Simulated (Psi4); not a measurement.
# NaBr (SMILES [Na][Br]): CAM-B3LYP/cc-pVQZ-DK (sfX2C, sweep point 3), part 2 of 2

Psi4 1.11. The steps go on from the part before.

### 3 The doublet anion

Input file run.py:

```python
import psi4

psi4.set_memory(1600000000)
psi4.set_num_threads(1)
psi4.set_output_file('psi4.out', False)

geom = psi4.geometry("""
-1 2
Na     1.067110    -0.379380     0.537360
Br    -1.067110     0.379380    -0.537360
symmetry c1
""")

psi4.set_options({
    'basis': 'cc-pVQZ-DK',
    'reference': 'uks',
    'puream': True,
    'scf_type': 'pk',
    'dft_radial_points': 99,
    'dft_spherical_points': 590,
    'maxiter': 100,
    'relativistic': 'x2c',
})

e_tot = psi4.energy('cam-b3lyp', molecule=geom)
print(f'total energy {e_tot:.8f} hartree = {e_tot * 27.211386:.5f} eV')
for k, v in sorted(psi4.core.scalar_variables().items()):
    print(f'{k:45s} {v:18.10f}')
```

Started as:

```sh
$ python run.py
```

psi4.out:

```text
Psi4 1.11 release

Relativistic analytic gradients are not implemented yet, re-routing to finite differences.

   => Loading Basis Set <=

    Name: CC-PVQZ-DK
    Role: ORBITAL
    Keyword: BASIS

         ---------------------------------------------------------
                                   SCF
                              UKS Reference
                        1 Threads,   1525 MiB Core
         ---------------------------------------------------------

  ==> Geometry <==

    Molecular point group: c1
    Full point group: C_inf_v

    Geometry (in Angstrom), charge = -1, multiplicity = 2:

       Center              X                  Y                   Z               Mass
    ------------   -----------------  -----------------  -----------------  -----------------
         NA           0.000000000000     0.000000000000     1.941528489163    22.989769282000
         BR          -0.000000000000    -0.000000000000    -0.565588345848    78.918337600000

  Running in c1 symmetry.

  Rotational constants: A = ************  B =      0.15064  C =      0.15064 [cm^-1]
  Rotational constants: A = ************  B =   4516.10724  C =   4516.10724 [MHz]
  Nuclear repulsion =   81.261959260460401

  Charge       = -1
  Multiplicity = 2
  Electrons    = 47
  Nalpha       = 24
  Nbeta        = 23

  ==> Algorithm <==

  SCF Algorithm Type is PK.
  DIIS enabled.
  MOM disabled.
  Fractional occupation disabled.
  Guess Type is SAD.
  Energy threshold   = 1.00e-06
  Density threshold  = 1.00e-06
  Integral threshold = 1.00e-12

  ==> Primary Basis <==

  Basis Set: CC-PVQZ-DK
    Blend: CC-PVQZ-DK
    Number of shells: 37
    Number of basis functions: 127
    Number of Cartesian functions: 158
    Spherical Harmonics?: true
    Max angular momentum: 4

  ==> DFT Potential <==

   => LibXC <=

    Version 7.1.2

   => Composite Functional: CAM-B3LYP <=

    CAM-B3LYP Hyb-GGA Exchange-Correlation Functional

    Deriv               =              1
    GGA                 =           TRUE
    Meta                =          FALSE

    Exchange Hybrid     =           TRUE
    MP2 Hybrid          =          FALSE

   => Exchange Functionals <=

    0.3500         Becke 88 [omega = 0.3300]
    0.4600   Short-range recipe for B88 functional - erf [omega = 0.3300]

   => Exact (HF) Exchange <=

    0.4600            HF,LR [omega = 0.3300]
    0.1900               HF

   => Correlation Functionals <=

    0.1900   Vosko, Wilk & Nusair (VWN5)
    0.8100   Lee, Yang & Parr

   => LibXC Density Thresholds  <==

    XC_HYB_GGA_XC_CAM_B3LYP:  1.00E-14

   => Molecular Quadrature <=

    Radial Scheme          =       TREUTLER
    Pruning Scheme         =           NONE
    Nuclear Scheme         =       TREUTLER

    Blocking Scheme        =         OCTREE
    BS radius alpha        =              1
    Pruning alpha          =              1
    Radial Points          =             99
    Spherical Points       =            590
    Total Points           =         113749
    Total Blocks           =           1028
    Max Points             =            255
    Max Functions          =            127
    Weights Tolerance      =       1.00E-15

   => Loading Basis Set <=

    Name: (CC-PVQZ-DK AUX)
    Role: DECON
    Keyword: BASIS_RELATIVISTIC

  ==> Integral Setup <==

  Using in-core PK algorithm.
   Calculation information:
      Number of atoms:                   2
      Number of AO shells:              37
      Number of primitives:            210
      Number of atomic orbitals:       158
      Number of basis functions:       127

      Integral cutoff                 1.00e-12
      Number of threads:                 1

  Performing in-core PK
  Using 99108768 doubles for integral storage.
  We computed 247216 shell quartets total.
  Whereas there are 247456 unique shell quartets.

  Computing range-separated integrals for PK
  We computed 247216 wK shell quartets total.
  Whereas there are 247456 wK unique shell quartets.

  ==> DiskJK: Disk-Based J/K Matrices <==

    J tasked:                  Yes
    K tasked:                  Yes
    wK tasked:                 Yes
    Omega:               3.300E-01
    Memory [MiB]:             1029
    Schwarz Cutoff:          1E-12

  Cached 25.0% of DFT collocation blocks in 0.085 [GiB].

 OEINTS: Using relativistic (X2C) overlap, kinetic, and potential integrals.
         ------------------------------------------------------------
         Spin-Free X2C Integrals at the One-Electron Level (SFX2C-1e)
         ------------------------------------------------------------

  ==> X2C Options <==

    Computational Basis: CC-PVQZ-DK
    X2C Basis: (CC-PVQZ-DK AUX)
    The X2C Hamiltonian will be computed in the X2C Basis

    Comparing only 127 out of 245 elements of H_Dirac

    The 1-norm of |H_X2C - H_Dirac| is: 494.086280503493

    WARNING: The X2C and Dirac Hamiltonians have substatially different eigenvalues!
             This is probably caused by the recontraction of the basis set.

  Minimum eigenvalue in the overlap matrix is 3.9737423456E-04.
  Reciprocal condition number of the overlap matrix is 7.8722246661E-05.
    Using symmetric orthogonalization.

  ==> Pre-Iterations <==

  SCF Guess: Superposition of Atomic Densities via on-the-fly atomic UHF (no occupation information).

   -------------------------
    Irrep   Nso     Nmo
   -------------------------
     A        127     127
   -------------------------
    Total     127     127
   -------------------------

  ==> Iterations <==

                        Total Energy        Delta E     RMS |[F,P]|

   @UKS iter SAD: -2766.15456445513018   -2.76615e+03   0.00000e+00
   @UKS iter   1: -2768.45385280917071   -2.29929e+00   1.48713e-02 DIIS/ADIIS
   @UKS iter   2: -2768.09210813176969    3.61745e-01   1.61686e-02 DIIS/ADIIS
   @UKS iter   3: -2769.03522376900082   -9.43116e-01   9.84176e-04 DIIS/ADIIS
   @UKS iter   4: -2769.04775732751614   -1.25336e-02   5.21852e-04 DIIS/ADIIS
   @UKS iter   5: -2769.05061453495682   -2.85721e-03   6.74605e-05 DIIS
   @UKS iter   6: -2769.05095968002297   -3.45145e-04   3.29223e-05 DIIS
   @UKS iter   7: -2769.05107755892323   -1.17879e-04   1.27821e-05 DIIS
   @UKS iter   8: -2769.05110204267430   -2.44838e-05   2.90071e-06 DIIS
   @UKS iter   9: -2769.05110354711678   -1.50444e-06   5.72478e-07 DIIS
   @UKS iter  10: -2769.05110359654100   -4.94242e-08   1.62951e-07 DIIS
  Energy and wave function converged.

  ==> Post-Iterations <==

   Electrons on quadrature grid:
      Nalpha   =   23.9999995518 ; deviation = -4.482e-07
      Nbeta    =   22.9999995515 ; deviation = -4.485e-07
      Ntotal   =   46.9999991033 ; deviation = -8.967e-07

   @Spin Contamination Metric:   1.610311597E-04
   @S^2 Expected:                7.500000000E-01
   @S^2 Observed:                7.501610312E-01
   @S   Expected:                5.000000000E-01
   @S   Observed:                5.000000000E-01

    Orbital Energies [Eh]
    ---------------------

    Alpha Occupied:

       1A   -490.612146     2A    -64.175460     3A    -56.574845
       4A    -56.574706     5A    -56.574706     6A    -38.458055
       7A     -8.839544     8A     -6.421292     9A     -6.420640
      10A     -6.420640    11A     -2.413890    12A     -2.413627
      13A     -2.413627    14A     -2.413091    15A     -2.413088
      16A     -2.154723    17A     -1.076915    18A     -1.076915
      19A     -1.075861    20A     -0.638482    21A     -0.167117
      22A     -0.151255    23A     -0.151255    24A     -0.007092

    Alpha Virtual:

      25A      0.098217    26A      0.098217    27A      0.108726
      28A      0.128690    29A      0.164184    30A      0.164184
      31A      0.189066    32A      0.212048    33A      0.212048
      34A      0.235712    35A      0.235712    36A      0.246234
      37A      0.294893    38A      0.320388    39A      0.320388
      40A      0.325249    41A      0.369573    42A      0.369573
      43A      0.381950    44A      0.433604    45A      0.433604
      46A      0.446356    47A      0.446356    48A      0.465893
      49A      0.465893    50A      0.480283    51A      0.480283
      52A      0.502545    53A      0.527398    54A      0.527398
      55A      0.592713    56A      0.598431    57A      0.598431
      58A      0.638591    59A      0.723416    60A      0.723416
      61A      0.790044    62A      0.830130    63A      0.830130
      64A      0.835843    65A      0.835843    66A      0.842072
      67A      0.950501    68A      0.950501    69A      0.963721
      70A      0.963721    71A      0.980183    72A      0.980183
      73A      1.011776    74A      1.011776    75A      1.034504
      76A      1.056949    77A      1.092929    78A      1.092929
      79A      1.098849    80A      1.098849    81A      1.104512
      82A      1.104512    83A      1.158665    84A      1.158665
      85A      1.259616    86A      1.296902    87A      1.296902
      88A      1.309132    89A      1.309132    90A      1.337208
      91A      1.337208    92A      1.389475    93A      1.508001
      94A      1.508001    95A      1.516036    96A      1.516036
      97A      1.521562    98A      1.797125    99A      1.797125
     100A      2.087545   101A      2.242451   102A      2.655358
     103A      2.990046   104A      2.990048   105A      2.995739
     106A      2.995739   107A      3.000594   108A      3.000594
     109A      3.002278   110A      3.002278   111A      3.025342
     112A      3.047087   113A      3.047087   114A      3.184558
     115A      3.184558   116A      3.313973   117A      3.357482
     118A      3.357482   119A      3.593266   120A      3.593267
     121A      3.698042   122A      3.698042   123A      3.768042
     124A      3.768042   125A      3.813248   126A      4.123825
     127A     12.770935

    Beta Occupied:

       1A   -490.612065     2A    -64.175409     3A    -56.574703
       4A    -56.574668     5A    -56.574668     6A    -38.457261
       7A     -8.839412     8A     -6.421024     9A     -6.420564
      10A     -6.420564    11A     -2.413686    12A     -2.413459
      13A     -2.413459    14A     -2.413031    15A     -2.413028
      16A     -2.153177    17A     -1.075965    18A     -1.075965
      19A     -1.074283    20A     -0.637405    21A     -0.164560
      22A     -0.150973    23A     -0.150973

    Beta Virtual:

      24A      0.086460    25A      0.097421    26A      0.097421
      27A      0.108617    28A      0.142852    29A      0.169728
      30A      0.169728    31A      0.194890    32A      0.206983
      33A      0.206983    34A      0.232821    35A      0.232821
      36A      0.245079    37A      0.297219    38A      0.317994
      39A      0.317994    40A      0.326277    41A      0.370331
      42A      0.370331    43A      0.382676    44A      0.428337
      45A      0.428337    46A      0.446702    47A      0.446702
      48A      0.464970    49A      0.464970    50A      0.473618
      51A      0.473618    52A      0.504470    53A      0.528052
      54A      0.528052    55A      0.592164    56A      0.596545
      57A      0.596545    58A      0.634950    59A      0.721508
      60A      0.721508    61A      0.788331    62A      0.823343
      63A      0.823344    64A      0.833692    65A      0.833692
      66A      0.840072    67A      0.944681    68A      0.944681
      69A      0.961429    70A      0.961429    71A      0.973154
      72A      0.973154    73A      1.010796    74A      1.010796
      75A      1.034283    76A      1.054680    77A      1.089957
      78A      1.089957    79A      1.096154    80A      1.096154
      81A      1.096936    82A      1.096936    83A      1.157771
      84A      1.157771    85A      1.258905    86A      1.296247
      87A      1.296247    88A      1.308741    89A      1.308741
      90A      1.336960    91A      1.336961    92A      1.389146
      93A      1.507709    94A      1.507709    95A      1.515578
      96A      1.515578    97A      1.521481    98A      1.796647
      99A      1.796647   100A      2.086768   101A      2.242411
     102A      2.656520   103A      2.990151   104A      2.990153
     105A      2.996253   106A      2.996253   107A      3.001593
     108A      3.001593   109A      3.003088   110A      3.003089
     111A      3.026418   112A      3.047098   113A      3.047098
     114A      3.184771   115A      3.184771   116A      3.314242
     117A      3.357846   118A      3.357846   119A      3.593327
     120A      3.593329   121A      3.698159   122A      3.698159
     123A      3.768208   124A      3.768208   125A      3.813863
     126A      4.124158   127A     12.771148

    Final Occupation by Irrep:
              A
    DOCC [    23 ]
    SOCC [     1 ]
    NA   [    24 ]
    NB   [    23 ]

  @UKS Final Energy: -2769.05110359654100

   => Energetics <=

    Nuclear Repulsion Energy =             81.2619592604604009
    One-Electron Energy =               -4023.3952294463301769
    Two-Electron Energy =                1256.9856571885457015
    DFT Exchange-Correlation Energy =     -83.9034905992172497
    Empirical Dispersion Energy =           0.0000000000000000
    VV10 Nonlocal Energy =                  0.0000000000000000
    Total Energy =                      -2769.0511035965409974

  UHF NO Occupations:
  HONO-2 :   22  A 1.9999949
  HONO-1 :   23  A 1.9999315
  HONO-0 :   24  A 1.0000000
  LUNO+0 :   25  A 0.0000685
  LUNO+1 :   26  A 0.0000051
  LUNO+2 :   27  A 0.0000051
  LUNO+3 :   28  A 0.0000010

Computation Completed

Properties will be evaluated at   0.000000,   0.000000,   0.000000 [a0]

Properties computed using the SCF density matrix

 Multipole Moments:

 ------------------------------------------------------------------------------------
     Multipole            Electronic (a.u.)      Nuclear  (a.u.)        Total (a.u.)
 ------------------------------------------------------------------------------------

 L = 1.  Multiply by 2.5417464519 to convert [e a0] to [Debye]
 Dipole X            :          0.0000000            0.0000000            0.0000000
 Dipole Y            :          0.0000000            0.0000000            0.0000000
 Dipole Z            :         -5.4048590            2.9502806           -2.4545783
 Magnitude           :                                                    2.4545783

 ------------------------------------------------------------------------------------

	total time  =        207 seconds =       3.45 minutes
```

The script printed:

```text
total energy -2769.05110360 hartree = -75349.71843 eV
CURRENT ENERGY                                  -2769.0511035965
CURRENT REFERENCE ENERGY                        -2769.0511035965
DD SOLVATION ENERGY                                 0.0000000000
DFT FUNCTIONAL TOTAL ENERGY                     -2769.0511035965
DFT TOTAL ENERGY                                -2769.0511035965
DFT VV10 ENERGY                                     0.0000000000
DFT XC ENERGY                                     -83.9034905992
GRID ELECTRONS ALPHA                               23.9999995518
GRID ELECTRONS BETA                                22.9999995515
GRID ELECTRONS TOTAL                               46.9999991033
NUCLEAR REPULSION ENERGY                           81.2619592605
ONE-ELECTRON ENERGY                             -4023.3952294463
PCM POLARIZATION ENERGY                             0.0000000000
PE ENERGY                                           0.0000000000
SCF ITERATION ENERGY                            -2769.0511035965
SCF ITERATIONS                                     10.0000000000
SCF TOTAL ENERGY                                -2769.0511035965
TWO-ELECTRON ENERGY                              1256.9856571885
XC GRID RADIAL POINTS                              99.0000000000
XC GRID SPHERICAL POINTS                          590.0000000000
XC GRID TOTAL POINTS                           113749.0000000000
```

Run time: 3.5 min. Hardware: 1 thread of Intel Xeon at 2.70GHz, shared host; peak memory 1.9 GiB.

### 4 Summary of results

What follows sums up all 2 parts.

Level: CAM-B3LYP/cc-pVQZ-DK (sfX2C, sweep point 3).

```
                                         quantity           value
                       singlet NaBr: total energy  -2769.02088 Eh
                      singlet NaBr: dipole moment          8.92 D
                        singlet NaBr: HOMO energy        -7.55 eV
                        singlet NaBr: LUMO energy        -1.36 eV
                      singlet NaBr: HOMO–LUMO gap         6.20 eV
                      doublet anion: total energy  -2769.05110 Eh
doublet anion: HOMO energy (highest over α and β)        -0.19 eV
 doublet anion: LUMO energy (lowest over α and β)         2.35 eV
                              doublet anion: ⟨S²⟩           0.750
vertical electron affinity (to the doublet anion)        0.823 eV
```

**Reading.** At fixed nuclei the extra electron is bound by 0.82 eV (19.0 kcal/mol). 
